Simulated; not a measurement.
# C₆F₆: geometry at several levels

Wanted for C₆F₆: geometry at several levels.

Method: the levels named in each step.

### Step 1. Starting point

Bond lengths: F1–C2 1.330 Å, C2–C3 1.393 Å, C3–F4 1.330 Å, C3–C5 1.393 Å, C5–F6 1.330 Å, C5–C7 1.393 Å, C7–F8 1.330 Å, C7–C9 1.393 Å, C9–F10 1.330 Å, C2–C11 1.393 Å, C9–C11 1.393 Å, C11–F12 1.330 Å. Angles (14 of 18 angles, heavy atoms first): F1–C2–C3 120.0°, F1–C2–C11 120.0°, C3–C2–C11 120.0°, C2–C3–F4 120.0°, C2–C3–C5 120.0°, F4–C3–C5 120.0°, C3–C5–F6 120.0°, C3–C5–C7 120.0°, F6–C5–C7 120.0°, C5–C7–F8 120.0°, C5–C7–C9 120.0°, F8–C7–C9 120.0°, C7–C9–F10 120.0°, C7–C9–C11 120.0°.

Coordinates:

```xyz
12

F     2.6620    0.5578    0.1214
C     1.3620    0.2854    0.0619
C     0.9301   -1.0370   -0.0102
F     1.8178   -2.0267   -0.0194
C    -0.4320   -1.3224   -0.0718
F    -0.8442   -2.5845   -0.1399
C    -1.3621   -0.2854   -0.0614
F    -2.6621   -0.5579   -0.1195
C    -0.9301    1.0370    0.0107
F    -1.8178    2.0266    0.0213
C     0.4320    1.3223    0.0718
F     0.8445    2.5844    0.1399
```

### Step 2. A rough first relaxation, PBE-D4/def2-SVP

The input, input.yaml:

```yaml
crystal:
  periodic: [false, false, false]
  atoms:
    - { symbol: F, position_ang: [2.66199, 0.55781, 0.12143] }
    - { symbol: C, position_ang: [1.36205, 0.28537, 0.0619] }
    - { symbol: C, position_ang: [0.93005, -1.03698, -0.01019] }
    - { symbol: F, position_ang: [1.81778, -2.02667, -0.01945] }
    - { symbol: C, position_ang: [-0.432, -1.32237, -0.07183] }
    - { symbol: F, position_ang: [-0.84425, -2.58452, -0.13994] }
    - { symbol: C, position_ang: [-1.36206, -0.28539, -0.06139] }
    - { symbol: F, position_ang: [-2.66206, -0.55789, -0.11954] }
    - { symbol: C, position_ang: [-0.93007, 1.03696, 0.01069] }
    - { symbol: F, position_ang: [-1.81785, 2.02659, 0.02134] }
    - { symbol: C, position_ang: [0.43204, 1.32235, 0.07183] }
    - { symbol: F, position_ang: [0.84449, 2.58444, 0.13994] }
basis:
  gaussian: { orbitals: def2-SVP }
hamiltonian:
  xc: pbe
  dispersion: d4
relax:
  f_tol: 0.03
  max_steps: 200
```

Command:

```console
> dft run input.yaml --threads 4 --pin off --max-ram 10240MiB --backend cpu --events-out ev --progress --plain --runs-dir out
```

What it wrote, shortened:

```text
Warning: RAYON_NUM_THREADS=4 ignored (pool sized by the plan → 4); use --threads N
[...]
Functional definition: PBE
[...]
1836 factors; their error is unknown
[...]
mean field -22481.53942838 eV, -826.1813354582 hartree, gradient 5.2e-6 eV, S^2 0.000000; 0 other end points of the search recorded, 0 dependent functions left out
[...]
reference -22481.53944530 eV, -826.1813360802 hartree; 45, 45 occupied and 123, 123 virtual orbitals, 1836 factors
relax step   1: F+E_penalty+E_count = -22481.90933253 eV  Δ(F+E_penalty+E_count) = +0.000e0 eV  max|allowed force component| = 3.770e-1 eV/Å  Δτ_max = 0.0000 Å  (28 SCF iters, accepted)
[...]
relax step   2: F+E_penalty+E_count = -22481.93441584 eV  Δ(F+E_penalty+E_count) = -2.508e-2 eV  max|allowed force component| = 1.097e-1 eV/Å  Δτ_max = 0.0120 Å  (30 SCF iters, accepted)
[...]
relax step   3: F+E_penalty+E_count = -22481.93678850 eV  Δ(F+E_penalty+E_count) = -2.373e-3 eV  max|allowed force component| = 3.209e-3 eV/Å  Δτ_max = 0.0049 Å  (31 SCF iters, accepted)
1836 factors; their error is unknown
mean field -22481.56943244 eV, -826.1824380871 hartree, gradient 1.9e-5 eV, S^2 0.000000; 1 other end points of the search recorded, 0 dependent functions left out
[...]
reference -22481.56944940 eV, -826.1824387105 hartree; 45, 45 occupied and 123, 123 virtual orbitals, 1836 factors
Total energy: -22481.93680546 eV, -826.1959387967 hartree
Atom 0 at     2.678527     0.561251     0.121393 Å, force     0.000395    -0.000045     0.000045 eV/Å
Atom 1 at     1.374467     0.287973     0.062546 Å, force     0.003088     0.000766     0.000037 eV/Å
Atom 2 at     0.938558    -1.046454    -0.010054 Å, force     0.002314    -0.002306     0.000097 eV/Å
Atom 3 at     1.829046    -2.039258    -0.019912 Å, force     0.000154    -0.000282    -0.000001 eV/Å
Atom 4 at    -0.435920    -1.334463    -0.071951 Å, force    -0.000844    -0.003043    -0.000403 eV/Å
Atom 5 at    -0.849514    -2.600532    -0.140742 Å, force    -0.000214    -0.000324     0.000063 eV/Å
Atom 6 at    -1.374453    -0.288022    -0.061728 Å, force    -0.003209    -0.000910    -0.000049 eV/Å
Atom 7 at    -2.678515    -0.561290    -0.120616 Å, force    -0.000339     0.000026    -0.000004 eV/Å
Atom 8 at    -0.938546     1.046406     0.010871 Å, force    -0.002216     0.002371    -0.000081 eV/Å
Atom 9 at    -1.829039     2.039206     0.020688 Å, force    -0.000137     0.000303     0.000038 eV/Å
Atom 10 at     0.435933     1.334412     0.072779 Å, force     0.001014     0.003085     0.000232 eV/Å
Atom 11 at     0.849567     2.600472     0.141514 Å, force    -0.000007     0.000361     0.000026 eV/Å
Dipole moment:    -0.000003     0.000000     0.000007 e Å
```

Wall time 17 s (4 threads of Arm Neoverse N1, shared host); peak memory 0.25 GiB.

The steps of the relaxation:

| step | energy from step 1 (eV) | largest force component (eV/Å) |
| --- | --- | --- |
| 1 | 0.0000 | 0.3770 |
| 2 | -0.0251 | 0.1097 |
| 3 | -0.0275 | 0.0032 |

Step 1 is the start.

Before: Bond lengths: F1–C2 1.330 Å, C2–C3 1.393 Å, C3–F4 1.330 Å, C3–C5 1.393 Å, C5–F6 1.330 Å, C5–C7 1.393 Å, C7–F8 1.330 Å, C7–C9 1.393 Å, C9–F10 1.330 Å, C2–C11 1.393 Å, C9–C11 1.393 Å, C11–F12 1.330 Å. Angles (14 of 18 angles, heavy atoms first): F1–C2–C3 120.0°, F1–C2–C11 120.0°, C3–C2–C11 120.0°, C2–C3–F4 120.0°, C2–C3–C5 120.0°, F4–C3–C5 120.0°, C3–C5–F6 120.0°, C3–C5–C7 120.0°, F6–C5–C7 120.0°, C5–C7–F8 120.0°, C5–C7–C9 120.0°, F8–C7–C9 120.0°, C7–C9–F10 120.0°, C7–C9–C11 120.0°.

After: Bond lengths: F1–C2 1.334 Å, C2–C3 1.406 Å, C3–F4 1.334 Å, C3–C5 1.406 Å, C5–F6 1.334 Å, C5–C7 1.406 Å, C7–F8 1.334 Å, C7–C9 1.406 Å, C9–F10 1.334 Å, C2–C11 1.406 Å, C9–C11 1.406 Å, C11–F12 1.334 Å. Angles (14 of 18 angles, heavy atoms first): F1–C2–C3 120.0°, F1–C2–C11 120.0°, C3–C2–C11 120.0°, C2–C3–F4 120.0°, C2–C3–C5 120.0°, F4–C3–C5 120.0°, C3–C5–F6 120.0°, C3–C5–C7 120.0°, F6–C5–C7 120.0°, C5–C7–F8 120.0°, C5–C7–C9 120.0°, F8–C7–C9 120.0°, C7–C9–F10 120.0°, C7–C9–C11 120.0°.

### Step 3. Relaxation, HF/STO-3G

The input, input.yaml:

```yaml
crystal:
  periodic: [false, false, false]
  atoms:
    - { symbol: F, position_ang: [2.6785267, 0.56125119, 0.12139271] }
    - { symbol: C, position_ang: [1.37446671, 0.28797309, 0.06254599] }
    - { symbol: C, position_ang: [0.93855785, -1.04645389, -0.01005361] }
    - { symbol: F, position_ang: [1.82904553, -2.03925798, -0.01991165] }
    - { symbol: C, position_ang: [-0.4359203, -1.33446329, -0.0719505] }
    - { symbol: F, position_ang: [-0.84951386, -2.60053182, -0.14074221] }
    - { symbol: C, position_ang: [-1.3744526, -0.28802234, -0.06172766] }
    - { symbol: F, position_ang: [-2.67851483, -0.56129012, -0.12061625] }
    - { symbol: C, position_ang: [-0.93854596, 1.046406, 0.01087149] }
    - { symbol: F, position_ang: [-1.82903875, 2.03920563, 0.02068841] }
    - { symbol: C, position_ang: [0.43593277, 1.334412, 0.07277887] }
    - { symbol: F, position_ang: [0.84956673, 2.60047153, 0.14151441] }
basis:
  gaussian: { orbitals: STO-3G }
hamiltonian:
  xc: hf
relax:
  f_tol: 0.002
  max_steps: 150
```

Command:

```console
> dft run input.yaml --threads 4 --pin off --max-ram 10240MiB --backend cpu --events-out ev --progress --plain --runs-dir out
```

What it wrote, shortened:

```text
Warning: RAYON_NUM_THREADS=4 ignored (pool sized by the plan → 4); use --threads N
[...]
Functional definition: HF
[...]
962 factors; integrals over basis functions are off by at most 5.1e-6 eV
[...]
mean field -22112.37668117 eV, -812.6148547259 hartree, gradient 5.2e-5 eV, S^2 0.000000; 0 other end points of the search recorded, 0 dependent functions left out
[...]
reference -22112.37668117 eV, -812.6148547259 hartree; 45, 45 occupied and 15, 15 virtual orbitals, 962 factors
relax step   1: F+E_penalty+E_count = -22112.37668117 eV  Δ(F+E_penalty+E_count) = +0.000e0 eV  max|allowed force component| = 1.609e0 eV/Å  Δτ_max = 0.0000 Å  (24 SCF iters, accepted)
[...]
relax step   3: F+E_penalty+E_count = -22112.48150347 eV  Δ(F+E_penalty+E_count) = -3.850e-3 eV  max|allowed force component| = 8.814e-3 eV/Å  Δτ_max = 0.0031 Å  (25 SCF iters, accepted)
[...]
Atom 2 at     0.935447    -1.042978    -0.009916 Å, force    -0.000140     0.000252    -0.001127 eV/Å
Atom 3 at     1.841764    -2.053455    -0.019986 Å, force    -0.000063     0.000041     0.000153 eV/Å
Atom 4 at    -0.434468    -1.330029    -0.071848 Å, force     0.000047     0.000197     0.001194 eV/Å
Atom 5 at    -0.855424    -2.618626    -0.141763 Å, force     0.000039     0.000075    -0.000168 eV/Å
Atom 6 at    -1.369908    -0.287080    -0.061421 Å, force     0.000275     0.000099    -0.001112 eV/Å
Atom 7 at    -2.697173    -0.565196    -0.121391 Å, force     0.000069     0.000014     0.000155 eV/Å
Atom 8 at    -0.935428     1.042929     0.010717 Å, force     0.000119    -0.000267     0.001054 eV/Å
Atom 9 at    -1.841748     2.053403     0.020784 Å, force     0.000073    -0.000033    -0.000135 eV/Å
Atom 10 at     0.434486     1.329979     0.072640 Å, force    -0.000010    -0.000215    -0.001056 eV/Å
Atom 11 at     0.855446     2.618575     0.142562 Å, force    -0.000060    -0.000066     0.000131 eV/Å
Dipole moment:    -0.000000     0.000000    -0.000000 e Å
```

Run time: 6.8 s. Hardware: 4 threads of Arm Neoverse N1, shared host; peak memory 0.16 GiB.

Step by step:

| step | energy from step 1 (eV) | largest force component (eV/Å) |
| --- | --- | --- |
| 1 | 0.0000 | 1.6087 |
| 2 | -0.1010 | 0.3193 |
| 3 | -0.1048 | 0.0088 |
| 4 | -0.1048 | 0.0012 |

Step 1 is the start.

Before: Bond lengths: F1–C2 1.334 Å, C2–C3 1.406 Å, C3–F4 1.334 Å, C3–C5 1.406 Å, C5–F6 1.334 Å, C5–C7 1.406 Å, C7–F8 1.334 Å, C7–C9 1.406 Å, C9–F10 1.334 Å, C2–C11 1.406 Å, C9–C11 1.406 Å, C11–F12 1.334 Å. Angles (14 of 18 angles, heavy atoms first): F1–C2–C3 120.0°, F1–C2–C11 120.0°, C3–C2–C11 120.0°, C2–C3–F4 120.0°, C2–C3–C5 120.0°, F4–C3–C5 120.0°, C3–C5–F6 120.0°, C3–C5–C7 120.0°, F6–C5–C7 120.0°, C5–C7–F8 120.0°, C5–C7–C9 120.0°, F8–C7–C9 120.0°, C7–C9–F10 120.0°, C7–C9–C11 120.0°.

After: Bond lengths: F1–C2 1.357 Å, C2–C3 1.401 Å, C3–F4 1.357 Å, C3–C5 1.401 Å, C5–F6 1.357 Å, C5–C7 1.401 Å, C7–F8 1.357 Å, C7–C9 1.401 Å, C9–F10 1.357 Å, C2–C11 1.401 Å, C9–C11 1.401 Å, C11–F12 1.357 Å. Angles (14 of 18 angles, heavy atoms first): F1–C2–C3 120.0°, F1–C2–C11 120.0°, C3–C2–C11 120.0°, C2–C3–F4 120.0°, C2–C3–C5 120.0°, F4–C3–C5 120.0°, C3–C5–F6 120.0°, C3–C5–C7 120.0°, F6–C5–C7 120.0°, C5–C7–F8 120.0°, C5–C7–C9 120.0°, F8–C7–C9 120.0°, C7–C9–F10 120.0°, C7–C9–C11 120.0°.

### Step 4. Relaxation, HF/6-31G*

input.yaml, as its differences from that of step 3:

```diff
@@ -16,3 +16,3 @@
 basis:
-  gaussian: { orbitals: STO-3G }
+  gaussian: { orbitals: "6-31G*" }
 hamiltonian:
```

Command:

```console
> dft run input.yaml --threads 4 --pin off --max-ram 10240MiB --backend cpu --events-out ev --progress --plain --runs-dir out
```

What it wrote, shortened:

```text
Warning: RAYON_NUM_THREADS=4 ignored (pool sized by the plan → 4); use --threads N
[...]
[... 1 set-up line as earlier in the session ...]
[...]
1818 factors; integrals over basis functions are off by at most 2.5e-4 eV
[...]
mean field -22415.27844216 eV, -823.7462891280 hartree, gradient 9.1e-6 eV, S^2 0.000000; 0 other end points of the search recorded, 0 dependent functions left out
[...]
reference -22415.27844216 eV, -823.7462891280 hartree; 45, 45 occupied and 135, 135 virtual orbitals, 1818 factors
relax step   1: F+E_penalty+E_count = -22415.27844216 eV  Δ(F+E_penalty+E_count) = +0.000e0 eV  max|allowed force component| = 1.118e0 eV/Å  Δτ_max = 0.0000 Å  (34 SCF iters, accepted)
[...]
relax step   3: F+E_penalty+E_count = -22415.47648505 eV  Δ(F+E_penalty+E_count) = -9.072e-3 eV  max|allowed force component| = 1.306e-2 eV/Å  Δτ_max = 0.0102 Å  (36 SCF iters, accepted)
[...]
Atom 2 at     0.920404    -1.026204    -0.009786 Å, force     0.000583    -0.000640    -0.000007 eV/Å
Atom 3 at     1.797925    -2.004577    -0.019497 Å, force    -0.000318     0.000331     0.000004 eV/Å
Atom 4 at    -0.427482    -1.308640    -0.070647 Å, force    -0.000254    -0.000833    -0.000041 eV/Å
Atom 5 at    -0.835062    -2.556295    -0.138384 Å, force     0.000149     0.000434     0.000022 eV/Å
Atom 6 at    -1.347874    -0.282462    -0.060462 Å, force    -0.000891    -0.000190    -0.000041 eV/Å
Atom 7 at    -2.632971    -0.551743    -0.118488 Å, force     0.000454     0.000103     0.000022 eV/Å
Atom 8 at    -0.920385     1.026154     0.010585 Å, force    -0.000606     0.000619    -0.000001 eV/Å
Atom 9 at    -1.797909     2.004525     0.020295 Å, force     0.000329    -0.000322    -0.000001 eV/Å
Atom 10 at     0.427500     1.308591     0.071445 Å, force     0.000308     0.000823     0.000054 eV/Å
Atom 11 at     0.835084     2.556243     0.139182 Å, force    -0.000178    -0.000426    -0.000026 eV/Å
Dipole moment:    -0.000000     0.000000     0.000000 e Å
```

It took 25 s on 4 threads of Arm Neoverse N1, shared host; peak memory 0.63 GiB.

The steps of the relaxation:

```csv
step,energy from step 1 (eV),largest force component (eV/Å)
1,0.0000,1.1185
2,-0.1890,0.3060
3,-0.1980,0.0131
4,-0.1981,0.0009
```

Step 1 is the start.

Before: Bond lengths: F1–C2 1.334 Å, C2–C3 1.406 Å, C3–F4 1.334 Å, C3–C5 1.406 Å, C5–F6 1.334 Å, C5–C7 1.406 Å, C7–F8 1.334 Å, C7–C9 1.406 Å, C9–F10 1.334 Å, C2–C11 1.406 Å, C9–C11 1.406 Å, C11–F12 1.334 Å. Angles (14 of 18 angles, heavy atoms first): F1–C2–C3 120.0°, F1–C2–C11 120.0°, C3–C2–C11 120.0°, C2–C3–F4 120.0°, C2–C3–C5 120.0°, F4–C3–C5 120.0°, C3–C5–F6 120.0°, C3–C5–C7 120.0°, F6–C5–C7 120.0°, C5–C7–F8 120.0°, C5–C7–C9 120.0°, F8–C7–C9 120.0°, C7–C9–F10 120.0°, C7–C9–C11 120.0°.

After: Bond lengths: F1–C2 1.314 Å, C2–C3 1.379 Å, C3–F4 1.314 Å, C3–C5 1.379 Å, C5–F6 1.314 Å, C5–C7 1.379 Å, C7–F8 1.314 Å, C7–C9 1.379 Å, C9–F10 1.314 Å, C2–C11 1.379 Å, C9–C11 1.379 Å, C11–F12 1.314 Å. Angles (14 of 18 angles, heavy atoms first): F1–C2–C3 120.0°, F1–C2–C11 120.0°, C3–C2–C11 120.0°, C2–C3–F4 120.0°, C2–C3–C5 120.0°, F4–C3–C5 120.0°, C3–C5–F6 120.0°, C3–C5–C7 120.0°, F6–C5–C7 120.0°, C5–C7–F8 120.0°, C5–C7–C9 120.0°, F8–C7–C9 120.0°, C7–C9–F10 120.0°, C7–C9–C11 120.0°.

### Step 5. Relaxation, LDA/def2-SVP

input.yaml, as its differences from that of step 4:

```diff
@@ -16,5 +16,5 @@
 basis:
-  gaussian: { orbitals: "6-31G*" }
+  gaussian: { orbitals: def2-SVP }
 hamiltonian:
-  xc: hf
+  xc: lda
 relax:
```

Command:

```console
> dft run input.yaml --threads 4 --pin off --max-ram 10240MiB --backend cpu --events-out ev --progress --plain --runs-dir out
```

What it wrote, shortened:

```text
Warning: RAYON_NUM_THREADS=4 ignored (pool sized by the plan → 4); use --threads N
[...]
Functional definition: SPW92
[...]
1836 factors; their error is unknown
[...]
mean field -22345.65235113 eV, -821.1875774767 hartree, gradient 1.0e-5 eV, S^2 0.000000; 0 other end points of the search recorded, 0 dependent functions left out
[...]
reference -22345.65236723 eV, -821.1875780684 hartree; 45, 45 occupied and 123, 123 virtual orbitals, 1836 factors
relax step   1: F+E_penalty+E_count = -22345.65235113 eV  Δ(F+E_penalty+E_count) = +0.000e0 eV  max|allowed force component| = 9.072e-1 eV/Å  Δτ_max = 0.0000 Å  (28 SCF iters, accepted)
[...]
relax step   3: F+E_penalty+E_count = -22345.72096302 eV  Δ(F+E_penalty+E_count) = -7.559e-3 eV  max|allowed force component| = 8.117e-3 eV/Å  Δτ_max = 0.0091 Å  (30 SCF iters, accepted)
[...]
Atom 2 at     0.931974    -1.039103    -0.009967 Å, force     0.000296    -0.000356     0.000052 eV/Å
Atom 3 at     1.810191    -2.018235    -0.019681 Å, force    -0.000056     0.000067     0.000005 eV/Å
Atom 4 at    -0.432855    -1.325094    -0.071490 Å, force    -0.000130    -0.000445    -0.000067 eV/Å
Atom 5 at    -0.840767    -2.573721    -0.139279 Å, force     0.000026     0.000082    -0.000006 eV/Å
Atom 6 at    -1.364806    -0.286008    -0.061279 Å, force    -0.000469    -0.000091     0.000038 eV/Å
Atom 7 at    -2.650909    -0.555500    -0.119347 Å, force     0.000088     0.000020     0.000008 eV/Å
Atom 8 at    -0.931956     1.039053     0.010765 Å, force    -0.000320     0.000333    -0.000072 eV/Å
Atom 9 at    -1.810175     2.018183     0.020481 Å, force     0.000066    -0.000060    -0.000002 eV/Å
Atom 10 at     0.432873     1.325044     0.072284 Å, force     0.000165     0.000436     0.000111 eV/Å
Atom 11 at     0.840789     2.573670     0.140079 Å, force    -0.000042    -0.000079    -0.000009 eV/Å
Dipole moment:     0.000000    -0.000000    -0.000000 e Å
```

It took 13 s on 4 threads of Arm Neoverse N1, shared host; peak memory 0.25 GiB.

Step by step:

```
step  energy from step 1 (eV)  largest force component (eV/Å)
   1                   0.0000                          0.9072
   2                  -0.0611                          0.3303
   3                  -0.0686                          0.0081
   4                  -0.0686                          0.0005
```

Step 1 is the start.

Before: Bond lengths: F1–C2 1.334 Å, C2–C3 1.406 Å, C3–F4 1.334 Å, C3–C5 1.406 Å, C5–F6 1.334 Å, C5–C7 1.406 Å, C7–F8 1.334 Å, C7–C9 1.406 Å, C9–F10 1.334 Å, C2–C11 1.406 Å, C9–C11 1.406 Å, C11–F12 1.334 Å. Angles (14 of 18 angles, heavy atoms first): F1–C2–C3 120.0°, F1–C2–C11 120.0°, C3–C2–C11 120.0°, C2–C3–F4 120.0°, C2–C3–C5 120.0°, F4–C3–C5 120.0°, C3–C5–F6 120.0°, C3–C5–C7 120.0°, F6–C5–C7 120.0°, C5–C7–F8 120.0°, C5–C7–C9 120.0°, F8–C7–C9 120.0°, C7–C9–F10 120.0°, C7–C9–C11 120.0°.

After: Bond lengths: F1–C2 1.315 Å, C2–C3 1.396 Å, C3–F4 1.315 Å, C3–C5 1.396 Å, C5–F6 1.315 Å, C5–C7 1.396 Å, C7–F8 1.315 Å, C7–C9 1.396 Å, C9–F10 1.315 Å, C2–C11 1.396 Å, C9–C11 1.396 Å, C11–F12 1.315 Å. Angles (14 of 18 angles, heavy atoms first): F1–C2–C3 120.0°, F1–C2–C11 120.0°, C3–C2–C11 120.0°, C2–C3–F4 120.0°, C2–C3–C5 120.0°, F4–C3–C5 120.0°, C3–C5–F6 120.0°, C3–C5–C7 120.0°, F6–C5–C7 120.0°, C5–C7–F8 120.0°, C5–C7–C9 120.0°, F8–C7–C9 120.0°, C7–C9–F10 120.0°, C7–C9–C11 120.0°.

### Step 6. Relaxation, PBE-D4/def2-SVP

input.yaml, as its differences from that of step 5:

```diff
@@ -18,3 +18,4 @@
 hamiltonian:
-  xc: lda
+  xc: pbe
+  dispersion: d4
 relax:
```

Command:

```console
> dft run input.yaml --threads 4 --pin off --max-ram 10240MiB --backend cpu --events-out ev --progress --plain --runs-dir out
```

What it wrote, shortened:

```text
Warning: RAYON_NUM_THREADS=4 ignored (pool sized by the plan → 4); use --threads N
[...]
[... 1 set-up line as earlier in the session ...]
[...]
1836 factors; their error is unknown
[...]
mean field -22481.56943244 eV, -826.1824380870 hartree, gradient 5.6e-5 eV, S^2 0.000000; 0 other end points of the search recorded, 0 dependent functions left out
[...]
reference -22481.56944940 eV, -826.1824387105 hartree; 45, 45 occupied and 123, 123 virtual orbitals, 1836 factors
relax step   1: F+E_penalty+E_count = -22481.93678850 eV  Δ(F+E_penalty+E_count) = +0.000e0 eV  max|allowed force component| = 3.212e-3 eV/Å  Δτ_max = 0.0000 Å  (26 SCF iters, accepted)
[...]
relax step   2: F+E_penalty+E_count = -22481.93678925 eV  Δ(F+E_penalty+E_count) = -7.541e-7 eV  max|allowed force component| = 1.124e-3 eV/Å  Δτ_max = 0.0001 Å  (31 SCF iters, accepted)
1836 factors; their error is unknown
[...]
Atom 2 at     0.938596    -1.046491    -0.010058 Å, force     0.000802    -0.000779     0.000083 eV/Å
Atom 3 at     1.829081    -2.039301    -0.019903 Å, force    -0.000052     0.000005     0.000002 eV/Å
Atom 4 at    -0.435933    -1.334513    -0.071979 Å, force    -0.000257    -0.001038    -0.000145 eV/Å
Atom 5 at    -0.849535    -2.600584    -0.140729 Å, force    -0.000043     0.000022     0.000001 eV/Å
Atom 6 at    -1.374504    -0.288036    -0.061735 Å, force    -0.001124    -0.000348     0.000033 eV/Å
Atom 7 at    -2.678570    -0.561299    -0.120609 Å, force     0.000029     0.000056     0.000007 eV/Å
Atom 8 at    -0.938580     1.046443     0.010859 Å, force    -0.000781     0.000787    -0.000099 eV/Å
Atom 9 at    -1.829071     2.039248     0.020699 Å, force     0.000070     0.000013     0.000006 eV/Å
Atom 10 at     0.435949     1.334463     0.072777 Å, force     0.000378     0.001051     0.000171 eV/Å
Atom 11 at     0.849572     2.600528     0.141526 Å, force    -0.000079    -0.000002    -0.000008 eV/Å
Dipole moment:    -0.000001     0.000000     0.000000 e Å
```

It took 13 s on 4 threads of Arm Neoverse N1, shared host; peak memory 0.25 GiB.

Step by step:

| step | E - E(step 1) (eV) | largest force component (eV/Å) |
| --- | --- | --- |
| 1 | 0.0000 | 0.0032 |
| 2 | 0.0000 | 0.0011 |

Step 1 is the start.

Before: Bond lengths: F1–C2 1.334 Å, C2–C3 1.406 Å, C3–F4 1.334 Å, C3–C5 1.406 Å, C5–F6 1.334 Å, C5–C7 1.406 Å, C7–F8 1.334 Å, C7–C9 1.406 Å, C9–F10 1.334 Å, C2–C11 1.406 Å, C9–C11 1.406 Å, C11–F12 1.334 Å. Angles (14 of 18 angles, heavy atoms first): F1–C2–C3 120.0°, F1–C2–C11 120.0°, C3–C2–C11 120.0°, C2–C3–F4 120.0°, C2–C3–C5 120.0°, F4–C3–C5 120.0°, C3–C5–F6 120.0°, C3–C5–C7 120.0°, F6–C5–C7 120.0°, C5–C7–F8 120.0°, C5–C7–C9 120.0°, F8–C7–C9 120.0°, C7–C9–F10 120.0°, C7–C9–C11 120.0°.

After: Bond lengths: F1–C2 1.334 Å, C2–C3 1.406 Å, C3–F4 1.334 Å, C3–C5 1.406 Å, C5–F6 1.334 Å, C5–C7 1.406 Å, C7–F8 1.334 Å, C7–C9 1.406 Å, C9–F10 1.334 Å, C2–C11 1.406 Å, C9–C11 1.406 Å, C11–F12 1.334 Å. Angles (14 of 18 angles, heavy atoms first): F1–C2–C3 120.0°, F1–C2–C11 120.0°, C3–C2–C11 120.0°, C2–C3–F4 120.0°, C2–C3–C5 120.0°, F4–C3–C5 120.0°, C3–C5–F6 120.0°, C3–C5–C7 120.0°, F6–C5–C7 120.0°, C5–C7–F8 120.0°, C5–C7–C9 120.0°, F8–C7–C9 120.0°, C7–C9–F10 120.0°, C7–C9–C11 120.0°.

### Step 7. Geometries side by side

```csv
level,F1–C2 (Å),C2–C3 (Å),C2–C11 (Å),rotational constants (MHz),dipole (D),CPU time
HF/STO-3G,1.3574,1.4010,1.4010,"1002.1, 1002.1, 501.03",0.00,25 s
HF/6-31G*,1.3143,1.3785,1.3785,"1049.2, 1049.2, 524.59",0.00,96 s
LDA/def2-SVP,1.3153,1.3958,1.3958,"1033.3, 1033.3, 516.67",0.00,47 s
PBE-D4/def2-SVP,1.3337,1.4057,1.4058,"1013.1, 1013.1, 506.53",0.00,49 s
```

Constants are for the commonest isotopes at the equilibrium geometry; times are CPU times of the relaxations.

### Step 8. Outcome

| quantity | value |
| --- | --- |
| F1–C2 at PBE-D4/def2-SVP | 1.334 Å |
| C2–C3 at PBE-D4/def2-SVP | 1.406 Å |
| C2–C11 at PBE-D4/def2-SVP | 1.406 Å |

What this shows: The F1–C2 distance spreads over 0.043 Å, from HF/6-31G* (shortest) to HF/STO-3G.
